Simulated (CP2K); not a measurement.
# CH7BSi2 (SMILES [SiH3]C1B[SiH2]1), step by step

Wanted: a geometry optimisation (IPEA1-xTB), then vibrational wavenumbers, then a saddle-point search of CH7BSi2. 

The calculation is run with CP2K 2026.2.

6 further runs of the same task are left out: 6 set aside as unsound or not needed.

### Step 1. The molecule

CH7BSi2 has 11 atoms, charge 0, and is taken as a singlet. SMILES: `[SiH3]C1B[SiH2]1`. All atoms were displaced at random from a relaxed shape. The run starts from this shape.

Bond lengths: Si1–C2 1.926 Å, C2–B3 1.514 Å, C2–Si4 1.892 Å, B3–Si4 1.855 Å, Si1–H5 1.517 Å, Si1–H6 1.474 Å, Si1–H7 1.449 Å, C2–H8 1.086 Å, B3–H9 1.168 Å, Si4–H10 1.514 Å, Si4–H11 1.526 Å. Some angles: Si1–C2–B3 124.6°, Si1–C2–Si4 111.4°, B3–C2–Si4 64.9°, C2–B3–Si4 67.5°, C2–Si4–B3 47.6°, Si1–C2–H8 108.2°, B3–C2–H8 117.8°, Si4–C2–H8 125.1°, C2–Si1–H5 109.1°, C2–Si1–H6 110.6°.

### Step 2. A structure relaxation at IPEA1-xTB (run 1)

molecule.xyz

```xyz
11

Si    -1.105442     1.090325    -0.487054
C     -0.328125    -0.433648     0.398113
B      0.748267    -0.354569     1.459278
Si     1.430429    -0.766773    -0.215528
H     -1.720547     0.642795    -1.799716
H     -2.214713     1.642682     0.311704
H     -0.123950     2.124370    -0.744748
H     -1.101457    -1.186674     0.517143
H      0.769971    -0.617582     2.597010
H      1.893036     0.082993    -1.380159
H      1.786594    -2.184022    -0.655103
```

mol.inp

```
&GLOBAL
   PROJECT mol
   RUN_TYPE GEO_OPT
   PRINT_LEVEL LOW
&END GLOBAL

&FORCE_EVAL
   METHOD QUICKSTEP
   &DFT
      CHARGE 0
      MULTIPLICITY 1
      &QS
         METHOD XTB
         EPS_DEFAULT 1.0E-10
         &XTB
            GFN_TYPE TBLITE
            &TBLITE
               METHOD IPEA1
            &END TBLITE
            CHECK_ATOMIC_CHARGES F
         &END XTB
      &END QS
      ! cluster boundary conditions
      &POISSON
         PERIODIC NONE
         POISSON_SOLVER ANALYTIC
      &END POISSON
      ! SCF settings
      &SCF
         SCF_GUESS ATOMIC
         EPS_SCF 1.0E-07
         MAX_SCF 150
         ADDED_MOS 4
         &DIAGONALIZATION
            ALGORITHM STANDARD
         &END DIAGONALIZATION
         &MIXING
            METHOD DIRECT_P_MIXING
            ALPHA 0.4
         &END MIXING
      &END SCF
      ! extra output
      &PRINT
         &MOMENTS
            PERIODIC F
            REFERENCE COM
            MAX_MOMENT 1
         &END MOMENTS
         &MULLIKEN OFF
         &END MULLIKEN
         &HIRSHFELD OFF
         &END HIRSHFELD
      &END PRINT
   &END DFT
   &SUBSYS
      ! box in angstrom
      &CELL
         ABC [angstrom] 14.1 14.3 14.4
         PERIODIC NONE
      &END CELL
      &TOPOLOGY
         COORD_FILE_NAME molecule.xyz
         COORD_FILE_FORMAT XYZ
         &CENTER_COORDINATES
         &END CENTER_COORDINATES
      &END TOPOLOGY
   &END SUBSYS
&END FORCE_EVAL

! ionic moves
&MOTION
   &GEO_OPT
      OPTIMIZER BFGS
      MAX_ITER 100
      MAX_FORCE 1.0E-04
      RMS_FORCE 6.7E-05
   &END GEO_OPT
   &PRINT
      &TRAJECTORY
         &EACH
            GEO_OPT 1
         &END EACH
      &END TRAJECTORY
      &FORCES ON
         &EACH
            GEO_OPT 1
         &END EACH
      &END FORCES
      &RESTART OFF
      &END RESTART
      &RESTART_HISTORY OFF
      &END RESTART_HISTORY
   &END PRINT
&END MOTION
```

Launch:

```bash
$ OMP_NUM_THREADS=1 cp2k.psmp mol.inp > mol.out
```

The program printed:

```text
CP2K| version string:                                       CP2K version 2026.2
[...]
 GLOBAL| Method name                                                        CP2K
[...]
 GLOBAL| Run type                                                        GEO_OPT
[...]
                             - Atoms:                                         11
[...]
                             - Spherical basis functions:                     42
[...]
 Number of electrons:                                                         22
[...]
  *** SCF run converged in    15 steps ***
[...]
 ENERGY| Total FORCE_EVAL ( QS ) energy [hartree]            -11.618320345369648
[...]
 OPT| Step number                                                              0
[...]
 OPT| Total energy [hartree]                                      -11.6183203454
[...]
 OPT| Step number                                                             40
[...]
 OPT| Total energy [hartree]                                      -11.6476830328
[...]
 OPT| Step number                                                             41
[...]
 OPT| Total energy [hartree]                                      -11.6476831217
[...]
 ***                    GEOMETRY OPTIMIZATION COMPLETED                      ***
[...]
  *** SCF run converged in     1 steps ***
[...]
  Fermi energy:                                                -0.32309016288776
[...]
 TB_DIPOLE| Moment [Debye]         -0.17721299      -0.17359381      -1.06502655
 TB_DIPOLE| Derivative [a.u.]       0.00000000       0.00000000       0.00000000
 ENERGY| Total FORCE_EVAL ( QS ) energy [hartree]            -11.647683121725660
[...]
```

Run time: 1.8 s. Hardware: 1 thread of Intel Xeon 6975P-C (Granite Rapids), shared host; peak memory 0.19 GiB.

The path in brief:

| step | energy from the first frame kept (eV) | largest force (eV/Å) |
| --- | --- | --- |
| 1 | 0.0000 | 1.3398 |
| 3 | -0.0848 | 0.3916 |
| 5 | -0.1232 | 0.2869 |
| 7 | -0.1470 | 0.4180 |
| 9 | -0.1708 | 0.2269 |
| 11 | -0.1831 | 0.2464 |
| 13 | -0.1930 | 0.1632 |
| 15 | -0.2030 | 0.2139 |
| 17 | -0.2217 | 0.2627 |
| 19 | -0.2360 | 0.2155 |
| 21 | -0.2431 | 0.1186 |
| 23 | -0.2456 | 0.0591 |
| 25 | -0.2471 | 0.0435 |
| 27 | -0.2496 | 0.0645 |
| 29 | -0.2523 | 0.1863 |
| 31 | -0.2527 | 0.2141 |
| 33 | -0.2548 | 0.0535 |
| 35 | -0.2552 | 0.0196 |
| 37 | -0.2552 | 0.0103 |
| 39 | -0.2553 | 0.0059 |
| 41 | -0.2553 | 0.0017 |
| 42 | -0.2553 | 0.0017 |

After the run. Bond lengths: Si1–C2 1.917 Å, C2–B3 1.535 Å, B3–Si4 1.912 Å, Si1–H5 1.446 Å, Si1–H6 1.440 Å, Si1–H7 1.438 Å, C2–H8 1.097 Å, B3–H9 1.180 Å, Si4–H10 1.436 Å, Si4–H11 1.432 Å. Some angles: Si1–C2–B3 135.4°, C2–B3–Si4 73.7°, Si1–C2–H8 105.0°, B3–C2–H8 119.1°, C2–Si1–H5 118.9°, C2–Si1–H6 104.1°, C2–Si1–H7 112.7°, C2–B3–H9 126.0°, Si4–B3–H9 153.4°, B3–Si4–H10 124.6°. A long bond or contact: C2–Si4 2.089 Å.

### Step 3. Vibrational wavenumbers at IPEA1-xTB (run 2)

molecule.xyz

```xyz
11

Si     6.303608     8.040916     6.163773
C      6.790009     6.937237     7.653582
B      8.106503     6.541862     8.337300
Si     8.451513     6.523907     6.456377
H      6.347240     7.477779     4.832933
H      4.916565     8.350425     6.394000
H      7.011090     9.292157     6.145460
H      5.839436     6.668548     8.131355
H      8.220021     6.123219     9.434739
H      8.893022     7.661235     5.698234
H      8.474301     5.400719     5.568044
```

job.inp

```
&force_eval
 method QS
 &dft
  &qs
   method XTB
   eps_default 1.0E-10
   &xtb
    gfn_type TBLITE
    &tblite
     method IPEA1
    &end tblite
    check_atomic_charges F
   &end xtb
  &end qs
  &poisson
   periodic NONE
   poisson_solver ANALYTIC
  &end poisson
  &scf
   scf_guess ATOMIC
   eps_scf 1.0E-08
   max_scf 150
   added_mos 4
   &diagonalization
    algorithm STANDARD
   &end diagonalization
   &mixing
    method DIRECT_P_MIXING
    alpha 0.4
   &end mixing
  &end scf
  &print
   &moments
    periodic F
    reference COM
    max_moment 1
   &end moments
   &mulliken OFF
   &end mulliken
   &hirshfeld OFF
   &end hirshfeld
  &end print
 &end dft
 &subsys
  &cell
   abc 14 13.9 14.6
   periodic NONE
  &end cell
  &topology
   coord_file_name molecule.xyz
   coord_file_format XYZ
   &center_coordinates
   &end center_coordinates
  &end topology
 &end subsys
&end force_eval

&vibrational_analysis
 dx 0.01
 intensities T
 nproc_rep 1
 &print
  &program_run_info ON
  &end program_run_info
 &end print
&end vibrational_analysis

&global
 project_name job
 run_type VIBRATIONAL_ANALYSIS
 print_level LOW
&end global
```

Launch:

```bash
$ OMP_NUM_THREADS=1 cp2k.psmp -i job.inp -o job.out
```

The program printed:

```text
CP2K| version string:                                       CP2K version 2026.2
[...]
 GLOBAL| Method name                                                        CP2K
[...]
 GLOBAL| Run type                                           VIBRATIONAL_ANALYSIS
[...]
                             - Atoms:                                         11
[...]
                             - Spherical basis functions:                     42
[...]
  Dipole moment [Debye]
    X=    0.00249712 Y=   -0.00118032 Z=   -0.00875650     Total=     0.00918178
 VIB|
[...]
 VIB|Frequency (cm^-1)  8.9568179763E+01    2.3082009714E+02    2.6352424976E+02
 VIB|IR int (KM/Mole)   2.6589566775E+00    2.8346625760E+00    1.0307388617E+00
[...]
 VIB|Frequency (cm^-1)  2.5230282655E+03    2.5285155028E+03    2.5633484157E+03
 VIB|IR int (KM/Mole)   2.7489628662E+01    3.0973955553E+01    3.9841973972E+00
[...]
 VIB|Frequency (cm^-1)  2.5856144594E+03    3.1891434606E+03    3.3552723871E+03
 VIB|IR int (KM/Mole)   1.3262303644E+01    3.6758686489E+01    3.7200752079E+00
[...]
```

Wall time 3.9 s (1 thread of Intel Xeon 6975P-C (Granite Rapids), shared host); peak memory 0.2 GiB.

### Step 4. A transition-state search at IPEA1-xTB (run 3)

molecule.xyz

```xyz
11

Si     6.288639     8.088386     6.195511
C      6.761348     6.793483     7.540000
B      8.113816     6.698160     8.350258
Si     8.473103     6.483107     6.465102
H      6.133709     7.594420     4.834559
H      4.970157     8.584523     6.592208
H      7.167385     9.242812     6.203338
H      5.815213     6.314141     7.906034
H      8.222683     6.339372     9.472167
H      8.807565     7.534025     5.519702
H      8.663559     5.215465     5.763766
```

run.inp

```
&GLOBAL
  PROJECT run
  RUN_TYPE GEO_OPT
  PRINT_LEVEL LOW
&END

# ionic moves
&MOTION
  &GEO_OPT
    TYPE TRANSITION_STATE
    OPTIMIZER CG
    MAX_ITER 60
    MAX_FORCE 6.0E-4
    RMS_FORCE 4.0E-4
    &CG
      &LINE_SEARCH
        TYPE 2PNT
        &2PNT
          MAX_ALLOWED_STEP 0.15
          LINMIN_GRAD_ONLY T
        &END
      &END
    &END
    &TRANSITION_STATE
      METHOD DIMER
      &DIMER
        DR [angstrom] 0.01
        INTERPOLATE_GRADIENT T
        ANGLE_TOLERANCE [deg] 5.0
        &ROT_OPT
          OPTIMIZER CG
          MAX_ITER 10
          &CG
            &LINE_SEARCH
              TYPE 2PNT
              &2PNT
                MAX_ALLOWED_STEP 0.15
              &END
            &END
          &END
        &END
        &DIMER_VECTOR
           -0.01871   0.05934   0.03967
           -0.03583  -0.17969  -0.14198
            0.00914   0.19537   0.01620
            0.02699  -0.05100   0.01091
           -0.26691   0.14580   0.00203
            0.06699   0.29262   0.24776
            0.19537  -0.06168   0.07235
           -0.03028  -0.44301  -0.28165
            0.00333   0.27019   0.04678
           -0.10682  -0.15901  -0.22316
            0.23657  -0.23157   0.24465
        &END
      &END
    &END
  &END
  &PRINT
    &TRAJECTORY
      &EACH
        GEO_OPT 1
      &END
    &END
    &FORCES ON
      &EACH
        GEO_OPT 1
      &END
    &END
    &RESTART OFF
    &END
    &RESTART_HISTORY OFF
    &END
  &END
&END

&FORCE_EVAL
  METHOD QS
  &DFT
    CHARGE 0
    MULTIPLICITY 1
    # Quickstep
    &QS
      METHOD XTB
      EPS_DEFAULT 1.0E-10
      &XTB
        GFN_TYPE TBLITE
        &TBLITE
          METHOD IPEA1
        &END
        CHECK_ATOMIC_CHARGES F
      &END
    &END
    # no periodic images
    &POISSON
      PERIODIC NONE
      POISSON_SOLVER ANALYTIC
    &END
    &SCF
      SCF_GUESS ATOMIC
      EPS_SCF 1.0E-08
      MAX_SCF 150
      ADDED_MOS 4
      &DIAGONALIZATION
        ALGORITHM STANDARD
      &END
      &MIXING
        METHOD DIRECT_P_MIXING
        ALPHA 0.4
      &END
    &END
    &PRINT
      &MOMENTS
        PERIODIC F
        REFERENCE COM
        MAX_MOMENT 1
      &END
      &MULLIKEN OFF
      &END
      &HIRSHFELD OFF
      &END
    &END
  &END
  &SUBSYS
    # vacuum box
    &CELL
      ABC [angstrom] 13.8 14 14.6
      PERIODIC NONE
    &END
    &TOPOLOGY
      COORD_FILE_NAME molecule.xyz
      COORD_FILE_FORMAT XYZ
      &CENTER_COORDINATES
      &END
    &END
  &END
&END
```

Launch:

```bash
$ OMP_NUM_THREADS=1 cp2k.psmp run.inp > run.out
```

The program printed:

```text
CP2K| version string:                                       CP2K version 2026.2
 CP2K| Input file name                                                   run.inp

[... 513 lines left out ...]
  Non-self consistent dispersion energy:                       -0.00397133972182
[... 440 lines left out ...]
  Total energy (extrapolated to T->0):                        -11.64394925686938
[... 448 lines left out ...]
 TB_DIPOLE| Ref. Point [Bohr]      13.88048284      12.89010246      13.06820502
[... 444 lines left out ...]
  Electronic entropic energy:                                  -0.00000000000000
[... 467 lines left out ...]
  Total energy:                                               -11.57061699261565
[... 434 lines left out ...]
 write_final_structure: Done!
[... 21 lines left out ...]
 -------------------------------------------------------------------------------
```

Run time: 8.4 s. Hardware: 1 thread of Intel Xeon 6975P-C (Granite Rapids), shared host; peak memory 0.19 GiB.

The iterations ended before the threshold was met.

### Step 5. What came out

```
                                                   quantity                      value
                  run 1, IPEA1-xTB: total energy at the end               -11.64768 Eh
run 1, IPEA1-xTB: dipole moment (from atomic charges alone)                     1.09 D
               run 2, IPEA1-xTB: lowest harmonic wavenumber                    90 cm⁻¹
              run 2, IPEA1-xTB: highest harmonic wavenumber                  3355 cm⁻¹
                        run 2, IPEA1-xTB: zero-point energy               198.2 kJ/mol
                                           run 3, IPEA1-xTB  no result (not converged)
```

What this shows: The dipole (run 1, IPEA1-xTB) comes from point charges on the atoms alone, without atomic dipoles, so it is partial. The optimisation (run 1, IPEA1-xTB) took 41 steps and changed the energy by -0.799 eV. All 27 modes (run 2, IPEA1-xTB) are real, so the shape is a minimum at this level. 1 of the 3 runs did not end normally.
